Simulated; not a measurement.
# CsHgF3: the cost of one run

Computed with an electronic-structure code (DFT PBEsol, scalar-relativistic, plane waves, PAW, unless a step's input says otherwise).

1 further run of the same task is left out (it didn't finish).

## 1. The starting structure

The structure is cubic, space group Pm-3m (No. 221). Conventional cell: a = 4.570 Å, b = 4.570 Å, c = 4.570 Å, α = 90.00°, β = 90.00°, γ = 90.00°. Around Cs (site symmetry m-3m) lie 12 F at 3.23 Å. Hg (site symmetry m-3m) is surrounded by 6 F at 2.29 Å. F (site symmetry 4/mmm) has 2 Hg at 2.29 Å and 4 Cs at 3.23 Å as nearest neighbours.

Coordinates:

```cif
data_structure
_symmetry_space_group_name_H-M 'Pm-3m'
_symmetry_Int_Tables_number 221
_cell_length_a 4.5700
_cell_length_b 4.5700
_cell_length_c 4.5700
_cell_angle_alpha 90.000
_cell_angle_beta 90.000
_cell_angle_gamma 90.000
_cell_volume 95.44
loop_
_atom_site_label
_atom_site_type_symbol
_atom_site_symmetry_multiplicity
_atom_site_Wyckoff_symbol
_atom_site_fract_x
_atom_site_fract_y
_atom_site_fract_z
_atom_site_occupancy
Cs1 Cs 1 a 0.00000 0.00000 0.00000 1
Hg1 Hg 1 b 0.50000 0.50000 0.50000 1
F1 F 3 c 0.00000 0.50000 0.50000 1
```

The structure comes from the Crystallography Open Database.

(A quick probe on a coarse mesh, which set the mesh and smearing, is not shown.)

## 3. Reference: the cell as listed

Contents of input.yaml:

```yaml
crystal:
  lattice:
    - [4.57, 0.0, 0.0]
    - [0.0, 4.57, 0.0]
    - [0.0, 0.0, 4.57]
  atoms:
    - { symbol: Cs, position: [0.0, 0.0, 0.0] }
    - { symbol: Hg, position: [0.5, 0.5, 0.5] }
    - { symbol: F, position: [0.0, 0.5, 0.5] }
    - { symbol: F, position: [0.5, 0.0, 0.5] }
    - { symbol: F, position: [0.5, 0.5, 0.0] }
basis:
  ecutwfc: 420
kpoints:
  mp_grid: { grid: [8, 8, 8] }
hamiltonian:
  xc: pbesol
scf:
  occupations: { method: gaussian, width: 0.02 }
output:
  forces: true
  stress: true
  eigenvalues: true
  populations: true
  write_density: true
  write_potential: true
  elf: true
  volumetric_format: npy
```

The run is started by

```bash
$ dft run input.yaml --threads 1 --pin off --max-ram 1331MiB --backend cpu --events-out ev --progress --plain --runs-dir out
```

**Question.** How long does this run take on 1 thread of an x86-64 CPU, shared host, and how much memory does it need?

About 3.4 s, with a peak of 0.42 GiB.
